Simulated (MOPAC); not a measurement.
# PM3 run of InH2SF3 (SMILES [F][In-]([F])([F])[SH2+])

Aim: the adiabatic ionisation energy of InH2SF3 at PM3, from 2 runs. 

Program for the calculation: MOPAC 23.2.5.

4 further runs of the same task are left out: 4 set aside as unsound or not needed.

**1. The structure to begin with**

The species is InH2SF3 (7 atoms), meant as a singlet with charge 0. SMILES: `[F][In-]([F])([F])[SH2+]`. All atoms were displaced at random from a relaxed shape. The run starts from this shape.

Bond lengths: F1–In2 1.935 Å, In2–F3 1.958 Å, In2–F4 1.944 Å, In2–S5 2.653 Å, S5–H6 1.339 Å, S5–H7 1.344 Å. Angles: F1–In2–F3 118.4°, F1–In2–F4 118.8°, F1–In2–S5 108.5°, F3–In2–F4 116.9°, F3–In2–S5 92.5°, F4–In2–S5 93.1°, In2–S5–H6 90.0°, In2–S5–H7 88.7°, H6–S5–H7 93.1°.

**2. A geometry optimisation at PM3**

calc.mop

```
PM3 MULLIK BONDS DISP CYCLES=300 GNORM=0.01 AUX(PRECISION=6) T=10M THREADS=1
PM3 optimise

F      1.268870    -1.705962     1.639722
In     0.094046    -1.030166     0.258466
F     -1.819196    -0.887364     0.651460
F      0.592450    -1.286038    -1.602604
S      0.380098     1.604166     0.121609
H     -0.950801     1.747917     0.113785
H      0.448609     1.496737    -1.216402
```

Launch:

```bash
mopac calc.mop
```

calc.out:

```text
MOPAC v23.2.5
PM3 CALCULATION RESULTS
[...]
 *  GNORM      - EXIT WHEN GRADIENT NORM DROPS BELOW 0.010
[...]
           Empirical Formula: H2 F3 In S  =     7 atoms
      MOLECULAR POINT GROUP   :   Cs
[...]
 CYCLE:     1 TIME:   0.000 TIME LEFT: 10.00M  GRAD.:    32.208 HEAT: -177.9466
[...]
 CYCLE:    38 TIME:   0.000 TIME LEFT: 10.00M  GRAD.:     0.006 HEAT: -182.3422
[...]
     SCF FIELD WAS ACHIEVED
[...]
                              SUM =       -182.34222 KCAL/MOL = FINAL HEAT OF FORMATION
          TOTAL ENERGY            =      -1594.40469 EV
          ELECTRONIC ENERGY       =      -3371.74024 EV
          CORE-CORE REPULSION     =       1777.33554 EV
          COSMO AREA              =        133.30 SQUARE ANGSTROMS
          COSMO VOLUME            =        120.42 CUBIC ANGSTROMS
          GRADIENT NORM           =          0.00623          =       0.00235 PER ATOM
          IONIZATION POTENTIAL    =         12.553947 EV
          HOMO LUMO ENERGIES (EV) =        -12.554 -3.308
          NO. OF FILLED LEVELS    =         16
          MOLECULAR WEIGHT        =        205.8910         POINT GROUP:  C1
[...]
                             CARTESIAN COORDINATES
   1    F        1.218259609    -1.726638007     1.594490110
   2   In        0.090157956    -0.938883985     0.241985207
   3    F       -1.796320087    -1.131708699     0.619889242
   4    F        0.531136665    -1.516974648    -1.549457712
   5    S        0.427248365     1.728783173     0.142825104
   6    H       -0.838806930     1.969884592     0.201395378
   7    H        0.498798948     1.750903414    -1.145058093
           Empirical Formula: H2 F3 In S  =     7 atoms
      MOLECULAR POINT GROUP   :   C1
[...]
              NET ATOMIC CHARGES AND DIPOLE CONTRIBUTIONS
  ATOM NO.   TYPE          CHARGE      No. of ELECS.   s-Pop       p-Pop
    1          F          -0.246035        7.2460     1.52016     5.72587
    2         In           0.268933        2.7311     0.87554     1.85553
    3          F          -0.267509        7.2675     1.53437     5.73314
    4          F          -0.266461        7.2665     1.53366     5.73280
    5          S           0.477086        5.5229     1.80576     3.71716
    6          H           0.017077        0.9829     0.98292
    7          H           0.016909        0.9831     0.98309
 DIPOLE           X         Y         Z       TOTAL
 POINT-CHG.     1.256     8.489    -0.134     8.582
 HYBRID        -1.372    -0.281    -1.318     1.923
 SUM           -0.116     8.208    -1.452     8.336
[...]
 * JOB ENDED NORMALLY *
[...]
```

Run time: 0.06 s. Hardware: 1 thread of Intel Xeon 6975P-C (Granite Rapids), shared host.

Steps, from the record of the run:

```csv
step,energy from the first frame kept (eV),largest force (eV/Å)
0,0.0000,0.9091
2,-0.0603,0.9849
4,-0.1181,0.5744
6,-0.1623,0.2215
8,-0.1750,0.1452
10,-0.1823,0.1574
12,-0.1853,0.0796
14,-0.1874,0.1165
16,-0.1894,0.0468
18,-0.1899,0.0473
20,-0.1904,0.0414
22,-0.1905,0.0107
24,-0.1906,0.0094
26,-0.1906,0.0038
28,-0.1906,0.0043
30,-0.1906,0.0029
32,-0.1906,0.0024
34,-0.1906,0.0005
36,-0.1906,0.0004
37,-0.1906,0.0002
```

After the run. Bond lengths: F1–In2 1.929 Å, In2–F3 1.934 Å, In2–F4 1.933 Å, In2–S5 2.691 Å, S5–H6 1.290 Å, S5–H7 1.290 Å. Angles: F1–In2–F3 113.1°, F1–In2–F4 113.2°, F1–In2–S5 110.9°, F3–In2–F4 112.0°, F3–In2–S5 103.2°, F4–In2–S5 103.5°, In2–S5–H6 93.5°, In2–S5–H7 93.5°, H6–S5–H7 95.5°.

**3. The doublet cation: a geometry optimisation at PM3**

mol.mop

```
PM3 CYCLES=300 CHARGE=1 DISP DOUBLET GNORM=0.05 UHF THREADS=1 AUX(PRECISION=6)
F3H2InS, PM3

F      1.218260 1    -1.726638 1     1.594490 1
In     0.090158 1    -0.938884 1     0.241985 1
F     -1.796320 1    -1.131709 1     0.619889 1
F      0.531137 1    -1.516975 1    -1.549458 1
S      0.427248 1     1.728783 1     0.142825 1
H     -0.838807 1     1.969885 1     0.201395 1
H      0.498799 1     1.750903 1    -1.145058 1
```

Launch:

```bash
mopac mol.mop
```

mol.out:

```text
MOPAC v23.2.5
PM3 CALCULATION RESULTS
[...]
 *  GNORM      - EXIT WHEN GRADIENT NORM DROPS BELOW 0.050
[...]
           Empirical Formula: H2 F3 In S  =     7 atoms
      MOLECULAR POINT GROUP   :   C1
[...]
 CYCLE:     1 TIME:   0.004 TIME LEFT:  2.00D  GRAD.:    65.949 HEAT:  97.40251
[...]
 CYCLE:    54 TIME:   0.004 TIME LEFT:  2.00D  GRAD.:     0.026 HEAT:  76.52921
[...]
     SCF FIELD WAS ACHIEVED
[...]
                              SUM =         76.52921 KCAL/MOL = FINAL HEAT OF FORMATION
          TOTAL ENERGY            =      -1583.17897 EV
          ELECTRONIC ENERGY       =      -3353.89281 EV
          CORE-CORE REPULSION     =       1770.71384 EV
          COSMO AREA              =        133.60 SQUARE ANGSTROMS
          COSMO VOLUME            =        121.12 CUBIC ANGSTROMS
          GRADIENT NORM           =          0.02565          =       0.00969 PER ATOM
          IONIZATION POTENTIAL    =         18.512413 EV
          ALPHA SOMO LUMO (EV)    =        -19.083 -8.546
          BETA  SOMO LUMO (EV)    =        -18.512 -9.971
          NO. OF ALPHA ELECTRONS  =         16
          NO. OF BETA  ELECTRONS  =         15
          MOLECULAR WEIGHT        =        205.8910         POINT GROUP:  C1
[...]
                             CARTESIAN COORDINATES
   1    F        1.305983397    -1.283429796     1.642059026
   2   In        0.022916819    -1.221513494     0.216575904
   3    F       -1.847015159    -1.070112922     0.618668443
   4    F        0.599955108    -1.439960601    -1.600067336
   5    S        0.284877884     1.617822843     0.033072965
   6    H       -0.227992911     2.522994322     0.756617605
   7    H        0.949086169     2.314174966    -0.791589060
           Empirical Formula: H2 F3 In S  =     7 atoms
      MOLECULAR POINT GROUP   :   C1
[...]
              NET ATOMIC CHARGES AND DIPOLE CONTRIBUTIONS
  ATOM NO.   TYPE          CHARGE      No. of ELECS.   s-Pop       p-Pop
    1          F          -0.227415        7.2274     1.53199     5.69542
    2         In           0.514972        2.4850     0.86567     1.61936
    3          F          -0.227492        7.2275     1.53219     5.69530
    4          F          -0.227838        7.2278     1.53244     5.69540
    5          S           1.117880        4.8821     1.69006     3.19206
    6          H           0.024871        0.9751     0.97513
    7          H           0.025022        0.9750     0.97498
 DIPOLE           X         Y         Z       TOTAL
 POINT-CHG.     1.291    14.021    -0.907    14.110
 HYBRID         0.130     1.373    -0.087     1.382
 SUM            1.421    15.394    -0.994    15.492
[...]
                    (S**2)  =    0.782750
[...]
 * JOB ENDED NORMALLY *
[...]
```

Run time: 0.08 s. Hardware: 1 thread of Intel Xeon 6975P-C (Granite Rapids), shared host.

Step by step:

```csv
step,energy from the first frame kept (eV),largest force (eV/Å)
0,0.0000,2.2517
3,-0.3468,2.6775
6,-0.7685,0.6535
9,-0.8071,0.2441
12,-0.8488,0.2452
15,-0.8604,0.0703
18,-0.8648,0.0819
21,-0.8766,0.2221
24,-0.8975,0.1300
27,-0.9004,0.0365
30,-0.9012,0.0345
33,-0.9023,0.0410
36,-0.9029,0.0438
39,-0.9048,0.0475
42,-0.9050,0.0182
45,-0.9051,0.0060
48,-0.9052,0.0019
51,-0.9052,0.0029
53,-0.9052,0.0006
```

After the run. Bond lengths: F1–In2 1.919 Å, In2–F3 1.919 Å, In2–F4 1.919 Å, In2–S5 2.857 Å, S5–H6 1.267 Å, S5–H7 1.267 Å. Angles: F1–In2–F3 119.9°, F1–In2–F4 119.9°, F1–In2–S5 91.1°, F3–In2–F4 120.0°, F3–In2–S5 91.4°, F4–In2–S5 91.4°, In2–S5–H6 129.5°, In2–S5–H7 129.5°, H6–S5–H7 101.0°.

**4. Results**

Level: PM3.

| quantity | value |
| --- | --- |
| run 1, PM3: total energy at the end | -58.59329 Eh |
| run 1, PM3: dipole moment | 8.34 D |
| run 1, PM3: HOMO energy | -12.55 eV |
| run 1, PM3: LUMO energy | -3.31 eV |
| run 1, PM3: HOMO–LUMO gap | 9.25 eV |
| run 1, PM3: heat of formation | -182.3 kcal/mol |
| doublet cation: total energy at the end | -58.18075 Eh |
| doublet cation: HOMO energy (over α and β) | -18.51 eV |
| doublet cation: LUMO energy (over α and β) | -9.97 eV |
| doublet cation: heat of formation | 76.5 kcal/mol |
| doublet cation: ⟨S²⟩ | 0.783 |
| adiabatic ionisation energy (to the doublet cation, no zero-point term) | 11.226 eV |

In words: The adiabatic ionisation energy (to the doublet cation, no zero-point term) is 11.23 eV (259 kcal/mol). The optimisation (run 1, PM3) took 37 steps and changed the energy by -0.191 eV. Mulliken charges (run 1, PM3) run from -0.28 on F3 to +0.41 on In2. The optimisation (doublet cation) took 53 steps and changed the energy by -0.905 eV.
